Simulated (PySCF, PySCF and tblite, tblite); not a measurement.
# C₇H₉F₃O₂: telling isomers apart by computed NMR

Can the signals of one isomer of C₇H₉F₃O₂ be assigned among several candidates?

Programs: PySCF 2.14.0 with density-fitted response routines of our own, and tblite 0.8.0. All values are computed, except where a source is named. Atoms count from 0 throughout.

## (1) The starting structure

21 atoms, charge 0, multiplicity 1; geometry from: MMFF94s geometry. This is the first candidate.

Bonds of the start (Å): C0–H12 1.09, C0–H13 1.09, C0–H14 1.09, C0–O1 1.43, C2–C3 1.49, C2–C7 1.53, C2–H15 1.09, C3–C4 1.35, C3–H16 1.08, C4–H17 1.09, C4–O5 1.36, C6–C7 1.52, C6–H18 1.10, C6–H19 1.11, C7–C8 1.51, C7–H20 1.10, C8–F10 1.36, C8–F11 1.35, C8–F9 1.35, O1–C2 1.42, O5–C6 1.44.

## (2) GFN2-xTB relaxation, isomer A, conformer 1

What the job is given:

```
{"job": {"xc": "GFN2-xTB", "basis": "xTB", "kind": "relax"}, "charge": 0, "multiplicity": 1}
C      2.811000     0.687100    -0.076700
O      1.582800     0.380800     0.585700
C      0.478400     0.229100    -0.289400
C      0.433100    -1.183000    -0.769800
C     -0.498600    -2.057200    -0.338900
O     -1.478700    -1.781900     0.568600
C     -1.246200    -0.585400     1.327200
C     -0.781800     0.605700     0.500200
C     -1.877500     1.060400    -0.434100
F     -1.492100     2.176800    -1.096100
F     -2.996100     1.401100     0.258900
F     -2.244700     0.153700    -1.360800
H      2.709600     1.651900    -0.582400
H      3.078200    -0.097700    -0.787700
H      3.591900     0.779300     0.674800
H      0.587300     0.911300    -1.134900
H      1.171900    -1.506600    -1.487500
H     -0.589500    -3.073800    -0.719200
H     -2.181400    -0.351300     1.860100
H     -0.501500    -0.817200     2.114700
H     -0.564900     1.433700     1.186800
```

The run is started by

```bash
$ OMP_NUM_THREADS=1 python ens_run.py task.json out
```

This one command runs the whole study; its stages follow in the order run.

Log:

```text
step      E/eV     max force
  0   -1140.10484    1.651
  1   -1140.16946    1.000
  2   -1140.18960    0.370
  3   -1140.19810    0.221
  4   -1140.20705    0.142
  5   -1140.20951    0.146
  6   -1140.21234    0.080
  7   -1140.21369    0.077
  8   -1140.21487    0.065
  9   -1140.21567    0.064
 10   -1140.21652    0.058
 11   -1140.21729    0.066
 12   -1140.21793    0.066
 13   -1140.21846    0.051
 14   -1140.21904    0.058
 15   -1140.21968    0.064
 16   -1140.22023    0.053
 17   -1140.22062    0.037
 18   -1140.22062    0.037
 19   -1140.22079    0.034
 20   -1140.22121    0.038
 21   -1140.22132    0.047
 22   -1140.22157    0.062
 23   -1140.22199    0.060
 24   -1140.22221    0.043
 25   -1140.22253    0.045
 26   -1140.22290    0.048
 27   -1140.22340    0.056
 28   -1140.22397    0.056
 29   -1140.22462    0.056
 30   -1140.22531    0.062
 31   -1140.22600    0.055
 32   -1140.22667    0.066
 33   -1140.22736    0.077
 34   -1140.22820    0.077
 35   -1140.22918    0.065
 36   -1140.23003    0.059
 37   -1140.23060    0.047
 38   -1140.23102    0.043
 39   -1140.23149    0.051
 40   -1140.23204    0.057
 41   -1140.23257    0.051
 42   -1140.23296    0.049
 43   -1140.23329    0.040
 44   -1140.23361    0.043
 45   -1140.23393    0.041
 46   -1140.23418    0.032
 47   -1140.23436    0.029
 48   -1140.23454    0.034
 49   -1140.23476    0.038
 50   -1140.23500    0.034
 51   -1140.23527    0.041
 52   -1140.23556    0.043
 53   -1140.23593    0.042
 54   -1140.23624    0.050
 55   -1140.23672    0.052
 56   -1140.23731    0.063
 57   -1140.23801    0.060
 58   -1140.23867    0.060
 59   -1140.23928    0.054
 60   -1140.23988    0.057
 61   -1140.24053    0.065
 62   -1140.24113    0.064
 63   -1140.24141    0.074
 64   -1140.24184    0.080
 65   -1140.24217    0.048
 66   -1140.24265    0.045
 67   -1140.24286    0.046
 68   -1140.24312    0.040
 69   -1140.24333    0.033
 70   -1140.24356    0.026
 71   -1140.24373    0.023
 72   -1140.24384    0.028
 73   -1140.24395    0.026
 74   -1140.24405    0.023
 75   -1140.24414    0.018
 76   -1140.24420    0.014
 77   -1140.24423    0.012
 78   -1140.24426    0.012
 79   -1140.24428    0.012
 80   -1140.24431    0.013
 81   -1140.24433    0.013
 82   -1140.24435    0.009
 83   -1140.24437    0.008
 84   -1140.24438    0.008
 85   -1140.24439    0.009
 86   -1140.24441    0.009
 87   -1140.24442    0.008
 88   -1140.24444    0.009
 89   -1140.24445    0.009
 90   -1140.24446    0.008
 91   -1140.24447    0.006
 92   -1140.24447    0.004
 93   -1140.24448    0.004
```

The energy fell by 0.140 eV, and the atoms moved 0.25 Å (root mean square).

GFN2-xTB relaxation, isomer A, conformer 2:

What the job is given:

```
{"job": {"xc": "GFN2-xTB", "basis": "xTB", "kind": "relax"}, "charge": 0, "multiplicity": 1}
C      2.693700    -0.075600     0.728800
O      1.306500    -0.063000     1.089500
C      0.440300    -0.263600    -0.006200
C      0.081200    -1.708900    -0.084400
C     -1.178700    -2.139200    -0.224800
O     -2.272200    -1.327900    -0.396600
C     -1.952400     0.051700    -0.657800
C     -0.823300     0.572600     0.237000
C     -0.564600     2.014900    -0.075000
F     -0.205900     2.187300    -1.362700
F      0.397900     2.547300     0.693300
F     -1.689100     2.755600     0.122500
H      2.894700     0.765300     0.068000
H      2.961100    -1.019900     0.250300
H      3.281200     0.055500     1.638100
H      0.915600     0.033600    -0.936900
H      0.879800    -2.441200     0.040900
H     -1.468700    -3.186600    -0.224700
H     -1.708200     0.150000    -1.713700
H     -2.867200     0.621500    -0.476900
H     -1.130600     0.487500     1.290900
```

Log:

```text
step      E/eV     max force
  0   -1140.10898    1.407
  1   -1140.17707    0.686
  2   -1140.19049    0.481
  3   -1140.19824    0.209
  4   -1140.20410    0.175
  5   -1140.20714    0.136
  6   -1140.20957    0.115
  7   -1140.21129    0.088
  8   -1140.21231    0.068
  9   -1140.21281    0.045
 10   -1140.21316    0.038
 11   -1140.21316    0.038
 12   -1140.21331    0.036
 13   -1140.21367    0.046
 14   -1140.21381    0.052
 15   -1140.21406    0.042
 16   -1140.21441    0.040
 17   -1140.21459    0.034
 18   -1140.21479    0.032
 19   -1140.21496    0.037
 20   -1140.21517    0.036
 21   -1140.21536    0.030
 22   -1140.21550    0.027
 23   -1140.21560    0.021
 24   -1140.21568    0.021
 25   -1140.21576    0.020
 26   -1140.21586    0.023
 27   -1140.21597    0.031
 28   -1140.21610    0.032
 29   -1140.21623    0.024
 30   -1140.21632    0.026
 31   -1140.21639    0.021
 32   -1140.21647    0.026
 33   -1140.21655    0.024
 34   -1140.21663    0.021
 35   -1140.21670    0.018
 36   -1140.21677    0.025
 37   -1140.21686    0.033
 38   -1140.21699    0.030
 39   -1140.21712    0.030
 40   -1140.21725    0.034
 41   -1140.21739    0.031
 42   -1140.21757    0.035
 43   -1140.21779    0.043
 44   -1140.21798    0.038
 45   -1140.21812    0.034
 46   -1140.21825    0.042
 47   -1140.21842    0.055
 48   -1140.21865    0.060
 49   -1140.21889    0.044
 50   -1140.21908    0.028
 51   -1140.21923    0.029
 52   -1140.21934    0.036
 53   -1140.21943    0.037
 54   -1140.21952    0.024
 55   -1140.21961    0.014
 56   -1140.21964    0.017
 57   -1140.21970    0.018
 58   -1140.21974    0.014
 59   -1140.21979    0.016
 60   -1140.21984    0.017
 61   -1140.21990    0.018
 62   -1140.21996    0.020
 63   -1140.22002    0.021
 64   -1140.22009    0.020
 65   -1140.22016    0.017
 66   -1140.22023    0.020
 67   -1140.22030    0.020
 68   -1140.22036    0.015
 69   -1140.22039    0.013
 70   -1140.22042    0.009
 71   -1140.22043    0.010
 72   -1140.22046    0.010
 73   -1140.22047    0.011
 74   -1140.22049    0.010
 75   -1140.22050    0.007
 76   -1140.22051    0.009
 77   -1140.22053    0.010
 78   -1140.22055    0.010
 79   -1140.22057    0.009
 80   -1140.22059    0.010
 81   -1140.22061    0.012
 82   -1140.22062    0.011
 83   -1140.22064    0.009
 84   -1140.22065    0.008
 85   -1140.22065    0.007
 86   -1140.22067    0.007
 87   -1140.22068    0.007
 88   -1140.22068    0.005
 89   -1140.22069    0.005
 90   -1140.22070    0.006
 91   -1140.22071    0.006
 92   -1140.22071    0.006
 93   -1140.22072    0.006
 94   -1140.22072    0.004
 95   -1140.22073    0.005
 96   -1140.22073    0.004
```

Gain 0.112 eV; displacement 0.12 Å root mean square.

## (3) GFN2-xTB relaxation, isomer A, conformer 3

What the job is given:

```
{"job": {"xc": "GFN2-xTB", "basis": "xTB", "kind": "relax"}, "charge": 0, "multiplicity": 1}
C      2.582600    -1.057900    -0.076700
O      1.777600     0.121900    -0.237000
C      0.542200     0.035600     0.475000
C      0.259100     1.432100     0.957600
C     -0.739500     2.169500     0.491100
O     -1.579300     1.800800    -0.536500
C     -1.092700     0.702000    -1.314500
C     -0.549000    -0.454900    -0.474700
C     -1.659000    -1.130500     0.299000
F     -2.256400    -0.339600     1.219000
F     -1.181500    -2.212500     0.953100
F     -2.631200    -1.585700    -0.534900
H      2.859800    -1.182200     0.981200
H      3.484200    -0.937800    -0.678800
H      2.029900    -1.929600    -0.425800
H      0.634900    -0.620200     1.354200
H      0.886200     1.813200     1.768700
H     -1.002800     3.142700     0.869700
H     -1.921500     0.367800    -1.940700
H     -0.310800     1.077300    -1.982400
H     -0.141600    -1.195100    -1.166800
```

Log:

```text
step      E/eV     max force
  0   -1140.10289    1.195
  1   -1140.17407    0.474
  2   -1140.18978    0.356
  3   -1140.19769    0.220
  4   -1140.20445    0.150
  5   -1140.20803    0.120
  6   -1140.20990    0.099
  7   -1140.21153    0.092
  8   -1140.21254    0.076
  9   -1140.21328    0.049
 10   -1140.21381    0.046
 11   -1140.21426    0.057
 12   -1140.21466    0.064
 13   -1140.21505    0.048
 14   -1140.21543    0.049
 15   -1140.21579    0.042
 16   -1140.21610    0.037
 17   -1140.21610    0.037
 18   -1140.21623    0.026
 19   -1140.21647    0.025
 20   -1140.21656    0.029
 21   -1140.21673    0.030
 22   -1140.21692    0.040
 23   -1140.21710    0.035
 24   -1140.21736    0.041
 25   -1140.21765    0.041
 26   -1140.21799    0.040
 27   -1140.21841    0.041
 28   -1140.21897    0.052
 29   -1140.21967    0.071
 30   -1140.22035    0.067
 31   -1140.22091    0.050
 32   -1140.22142    0.044
 33   -1140.22196    0.061
 34   -1140.22247    0.064
 35   -1140.22284    0.042
 36   -1140.22308    0.028
 37   -1140.22327    0.030
 38   -1140.22347    0.042
 39   -1140.22370    0.045
 40   -1140.22394    0.036
 41   -1140.22416    0.032
 42   -1140.22433    0.027
 43   -1140.22445    0.025
 44   -1140.22456    0.022
 45   -1140.22466    0.020
 46   -1140.22477    0.024
 47   -1140.22487    0.022
 48   -1140.22498    0.026
 49   -1140.22511    0.026
 50   -1140.22526    0.035
 51   -1140.22544    0.036
 52   -1140.22562    0.032
 53   -1140.22580    0.028
 54   -1140.22597    0.028
 55   -1140.22611    0.021
 56   -1140.22623    0.025
 57   -1140.22633    0.023
 58   -1140.22640    0.024
 59   -1140.22645    0.019
 60   -1140.22649    0.016
 61   -1140.22653    0.016
 62   -1140.22657    0.015
 63   -1140.22660    0.017
 64   -1140.22662    0.018
 65   -1140.22665    0.016
 66   -1140.22669    0.014
 67   -1140.22674    0.017
 68   -1140.22680    0.023
 69   -1140.22688    0.030
 70   -1140.22697    0.031
 71   -1140.22707    0.024
 72   -1140.22714    0.021
 73   -1140.22719    0.015
 74   -1140.22723    0.016
 75   -1140.22726    0.017
 76   -1140.22730    0.015
 77   -1140.22732    0.010
 78   -1140.22734    0.009
 79   -1140.22736    0.010
 80   -1140.22738    0.012
 81   -1140.22741    0.012
 82   -1140.22744    0.012
 83   -1140.22746    0.010
 84   -1140.22748    0.009
 85   -1140.22750    0.008
 86   -1140.22751    0.012
 87   -1140.22752    0.009
 88   -1140.22754    0.008
 89   -1140.22755    0.006
 90   -1140.22755    0.006
 91   -1140.22756    0.005
 92   -1140.22756    0.005
 93   -1140.22757    0.004
```

Relaxing gained 0.125 eV and moved the atoms by 0.14 Å on average (rms).

## (4) Shieldings, isomer A, conformer 1: PBE0/pcSseg-1

What the job is given:

```
{"job": {"xc": "PBE0", "basis": "pcSseg-1", "kind": "nmr", "pop": true}, "charge": 0, "multiplicity": 1}
C      2.810104     0.514065     0.016711
O      1.529917     0.584931     0.595890
C      0.464100     0.360612    -0.315823
C      0.413309    -1.039747    -0.865304
C     -0.431541    -1.946678    -0.388182
O     -1.298957    -1.763189     0.628838
C     -1.131923    -0.570793     1.361204
C     -0.820140     0.644556     0.481570
C     -1.979249     1.008999    -0.431832
F     -1.733685     2.148556    -1.102661
F     -3.106934     1.222282     0.264801
F     -2.272007     0.090578    -1.357603
H      2.898575     1.204726    -0.830068
H      3.045458    -0.500050    -0.321293
H      3.508942     0.805660     0.797902
H      0.553844     1.076512    -1.151869
H      1.060846    -1.284015    -1.688596
H     -0.525213    -2.939372    -0.802814
H     -2.057567    -0.427424     1.923617
H     -0.290754    -0.683544     2.057755
H     -0.646045     1.510277     1.127284
```

Log:

```text
coarse grid: 18616 points
cycle   1  E = -720.9692301784  dE =  2.094e+00  |g| = 1.086e+00  |ddm| = 4.108e+00
cycle   2  E = -720.7569712357  dE =  2.123e-01  |g| = 1.607e+00  |ddm| = 1.800e+00
cycle   3  E = -721.1702182910  dE = -4.132e-01  |g| = 1.134e-01  |ddm| = 1.192e+00
cycle   4  E = -721.1720156269  dE = -1.797e-03  |g| = 6.578e-02  |ddm| = 1.400e-01
cycle   5  E = -721.1728798867  dE = -8.643e-04  |g| = 1.952e-02  |ddm| = 6.514e-02
cycle   6  E = -721.1729516674  dE = -7.178e-05  |g| = 6.467e-03  |ddm| = 2.078e-02
cycle   7  E = -721.1729601376  dE = -8.470e-06  |g| = 1.505e-03  |ddm| = 6.190e-03
final grid: 184032 points
cycle   8  E = -721.2856740481  dE = -6.633e-05  |g| = 1.515e-02  |ddm| = 4.296e-02
cycle   9  E = -721.2856220723  dE =  5.198e-05  |g| = 2.311e-02  |ddm| = 2.650e-02
cycle  10  E = -721.2857153222  dE = -9.325e-05  |g| = 1.902e-03  |ddm| = 1.676e-02
cycle  11  E = -721.2857161313  dE = -8.091e-07  |g| = 5.088e-04  |ddm| = 2.152e-03
cycle  12  E = -721.2857161771  dE = -4.584e-08  |g| = 2.342e-04  |ddm| = 5.972e-04
cycle  13  E = -721.2857161889  dE = -1.178e-08  |g| = 4.637e-05  |ddm| = 2.376e-04
cycle  14  E = -721.2857161893  dE = -3.747e-10  |g| = 1.477e-05  |ddm| = 4.914e-05
converged SCF energy = -721.2857161893

GIAO shielding tensors (ppm)
atom      isotropic    diamagn.    paramagn.     s11        s22        s33       span
  0 C      129.742     243.974    -114.231     95.936    110.732    182.559     86.624
  1 O      269.836     399.348    -129.512    220.018    247.289    342.201    122.183
  2 C      116.936     244.555    -127.619     89.418     93.525    167.866     78.448
  3 C       84.796     259.789    -174.993    -19.464    102.475    171.378    190.842
  4 C       30.588     248.870    -218.282    -76.231     53.964    114.032    190.263
  5 O      211.691     394.450    -182.759     85.900    210.663    338.509    252.609
  6 C      124.679     245.371    -120.692     98.600    110.826    164.610     66.011
  7 C      140.050     252.203    -112.153    121.914    134.115    164.123     42.209
  8 C       52.243     244.328    -192.086     47.385     51.922     57.420     10.035
  9 F      254.553     474.606    -220.053    162.747    251.175    349.739    186.992
 10 F      257.828     471.528    -213.700    166.444    261.992    345.049    178.605
 11 F      255.651     475.922    -220.271    174.399    260.819    331.734    157.335
 12 H       28.541      29.100      -0.559     24.676     25.933     35.014     10.338
 13 H       27.869      29.450      -1.581     23.318     26.237     34.052     10.734
 14 H       27.860      28.138      -0.279     23.481     25.339     34.759     11.278
 15 H       27.812      32.967      -5.154     24.398     27.754     31.285      6.887
 16 H       26.436      33.066      -6.630     24.511     26.347     28.449      3.938
 17 H       24.993      29.003      -4.010     21.729     25.762     27.489      5.760
 18 H       27.114      29.271      -2.158     23.184     26.489     31.667      8.484
 19 H       27.388      30.317      -2.929     22.936     26.634     32.595      9.658
 20 H       29.417      32.530      -3.112     25.864     29.216     33.173      7.308
```

Run time: 58 s. Hardware: 1 thread of Arm Neoverse V1, shared host; peak memory 1.2 GiB.

Key values: HOMO -6.93 eV, LUMO 0.32 eV; dipole 2.50 D.

## (5) Shieldings, isomer A, conformer 2: PBE0/pcSseg-1

What the job is given:

```
{"job": {"xc": "PBE0", "basis": "pcSseg-1", "kind": "nmr", "pop": false}, "charge": 0, "multiplicity": 1}
C      2.705114    -0.141053     0.726458
O      1.345644     0.039609     1.034965
C      0.456389    -0.232920    -0.029570
C      0.095262    -1.695294    -0.095779
C     -1.155059    -2.114206    -0.232278
O     -2.239610    -1.323606    -0.416782
C     -1.958144     0.033690    -0.662793
C     -0.832440     0.567892     0.229657
C     -0.626672     2.047642    -0.043205
F     -0.265619     2.279756    -1.318857
F      0.308231     2.609818     0.722511
F     -1.754553     2.752887     0.155505
H      3.008481     0.501142    -0.109042
H      2.934665    -1.182575     0.476800
H      3.253897     0.144961     1.620758
H      0.911369     0.095865    -0.981681
H      0.892827    -2.402012     0.049675
H     -1.434926    -3.156904    -0.216509
H     -1.671071     0.160506    -1.716797
H     -2.889638     0.575154    -0.480081
H     -1.093067     0.456592     1.286574
```

Log:

```text
coarse grid: 18616 points
cycle   1  E = -720.9645539798  dE =  2.099e+00  |g| = 1.088e+00  |ddm| = 4.139e+00
cycle   2  E = -720.7511395196  dE =  2.134e-01  |g| = 1.610e+00  |ddm| = 1.755e+00
cycle   3  E = -721.1664353284  dE = -4.153e-01  |g| = 1.082e-01  |ddm| = 1.140e+00
cycle   4  E = -721.1678851781  dE = -1.450e-03  |g| = 6.820e-02  |ddm| = 1.251e-01
cycle   5  E = -721.1688183573  dE = -9.332e-04  |g| = 1.980e-02  |ddm| = 6.563e-02
cycle   6  E = -721.1688932683  dE = -7.491e-05  |g| = 6.372e-03  |ddm| = 2.124e-02
cycle   7  E = -721.1689018100  dE = -8.542e-06  |g| = 1.244e-03  |ddm| = 6.048e-03
final grid: 184032 points
cycle   8  E = -721.2831401343  dE = -6.368e-05  |g| = 1.538e-02  |ddm| = 4.243e-02
cycle   9  E = -721.2830854152  dE =  5.472e-05  |g| = 2.358e-02  |ddm| = 2.490e-02
cycle  10  E = -721.2831820949  dE = -9.668e-05  |g| = 1.891e-03  |ddm| = 1.636e-02
cycle  11  E = -721.2831828850  dE = -7.902e-07  |g| = 5.174e-04  |ddm| = 2.063e-03
cycle  12  E = -721.2831829333  dE = -4.828e-08  |g| = 2.293e-04  |ddm| = 5.989e-04
cycle  13  E = -721.2831829450  dE = -1.164e-08  |g| = 4.225e-05  |ddm| = 2.407e-04
cycle  14  E = -721.2831829452  dE = -2.899e-10  |g| = 1.374e-05  |ddm| = 4.087e-05
converged SCF energy = -721.2831829452

GIAO shielding tensors (ppm)
atom      isotropic    diamagn.    paramagn.     s11        s22        s33       span
  0 C      128.347     244.198    -115.851     92.249    109.481    183.311     91.062
  1 O      299.131     398.824     -99.693    265.984    274.531    356.879     90.895
  2 C      111.818     245.872    -134.055     82.777     92.559    160.117     77.340
  3 C       82.095     258.969    -176.874    -17.443    101.071    162.658    180.101
  4 C       34.738     248.269    -213.532    -64.044     60.548    107.709    171.754
  5 O      225.946     394.515    -168.570    119.384    229.795    328.657    209.273
  6 C      121.594     246.640    -125.046     95.485    104.477    164.820     69.335
  7 C      141.321     251.886    -110.565    131.582    137.560    154.821     23.239
  8 C       51.522     243.320    -191.798     46.328     51.611     56.627     10.299
  9 F      266.794     476.090    -209.296    179.205    275.711    345.465    166.260
 10 F      251.859     474.785    -222.926    168.576    254.580    332.422    163.846
 11 F      257.853     471.527    -213.673    166.450    261.917    345.193    178.743
 12 H       28.456      29.704      -1.248     23.954     26.810     34.603     10.649
 13 H       28.129      29.716      -1.587     23.407     26.152     34.829     11.421
 14 H       27.876      28.417      -0.541     23.746     25.049     34.832     11.086
 15 H       27.650      33.494      -5.844     26.815     27.131     29.004      2.189
 16 H       26.525      32.672      -6.147     23.661     26.649     29.266      5.605
 17 H       25.204      28.370      -3.165     21.822     26.028     27.764      5.942
 18 H       27.749      30.368      -2.618     22.506     29.413     31.329      8.824
 19 H       27.209      28.972      -1.763     21.601     28.911     31.114      9.513
 20 H       29.291      32.571      -3.280     27.691     27.977     32.206      4.515
```

It took 54 s on 1 thread of Arm Neoverse V1, shared host; peak memory 1.2 GiB.

Key values: HOMO -6.88 eV, LUMO 0.43 eV; dipole 2.25 D.

(Part 1 of 4 ends here.)
